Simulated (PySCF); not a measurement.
# [ClSe2]-: structure of the singlet

The task is one start of a wider search on [ClSe2]-: the singlet, built as linear. It is relaxed, tested by its Hessian and followed downhill if it is a saddle.

Program: PySCF 2.14.0. Level of theory: PBE, basis Cl def2-SVPD, Se def2-SVPD, no relativity, density fitting. These are calculated values, not measurements.

## (1) The starting structure

3 atoms, charge -1, spin multiplicity 1.

Bond lengths: Cl1–Se2 2.020 Å, Cl1–Se3 2.020 Å. Angles: Se2–Cl1–Se3 180.0°.

```xyz
3
charge -1 multiplicity 1
Cl    0.0000    0.0000    0.0000
Se    0.0000    0.0000    2.0200
Se    0.0000    0.0000   -2.0200
```

## (2) Relaxing the singlet from the linear start

One driver script runs all steps and calls PySCF; scf.py shows how it sets up the SCF of each step. The optimiser is the driver's own. Before each start the driver seeks the lowest SCF state from one or more starting densities and follows internal instabilities, so scf.py alone need not reach the same state.

The program finds D∞h symmetry in the start, which this walk keeps.

Input file scf.py:

```python
from pyscf import gto, scf, dft
mol = gto.M(atom='''
Cl     0.000000     0.000000     0.000000
Se     0.000000     0.000000     2.020000
Se     0.000000     0.000000    -2.020000''',
    basis={'Cl': 'def2-SVPD', 'Se': 'def2-SVPD'},
    charge=-1, spin=0)
mf = dft.RKS(mol, xc='PBE')
mf.grids.atom_grid = (50, 194)
aux = {'Cl': 'def2-universal-JKFIT', 'Se': 'def2-universal-JKFIT'}
mf = mf.density_fit(auxbasis=aux)
mf.kernel()
```

The runs that follow: Is it a minimum? Harmonic modes; Leaving the saddle point; Vibrations and properties at this point.

What does the calculation give? Wanted: minimum; geometry; wavenumbers; dipole moment; highest occupied, lowest empty level; polar-tensor charge of Cl1; zero-point energy.

As calculated:

| quantity | value |
| --- | --- |
| minimum | singlet, C2v |
| geometry | Cl–Se 2.310 Å (×2); Se–Cl–Se 123.3° |
| wavenumbers (cm⁻¹) | 93 (a1), 268 (a1), 286 (b2) |
| dipole moment (centre of mass) | 0.58 D |
| highest occupied, lowest empty level | -0.52, 0.11 eV |
| polar-tensor charge of Cl1 | +0.34 e |
| zero-point energy | 3.9 kJ/mol |
| entropy at 298.15 K | 314.3 J/(mol K) |

In words: From D∞h at the start the molecule goes to a C2v minimum. The strongest infrared band lies at 286 cm⁻¹ (b2). Other starts or spin states, not run here, may lie lower.

Time and hardware: 4 of the runs behind this (PySCF; inputs of 3 atoms) took 22 s to 2.2 min of wall time each, on 4 threads (processor not recorded).
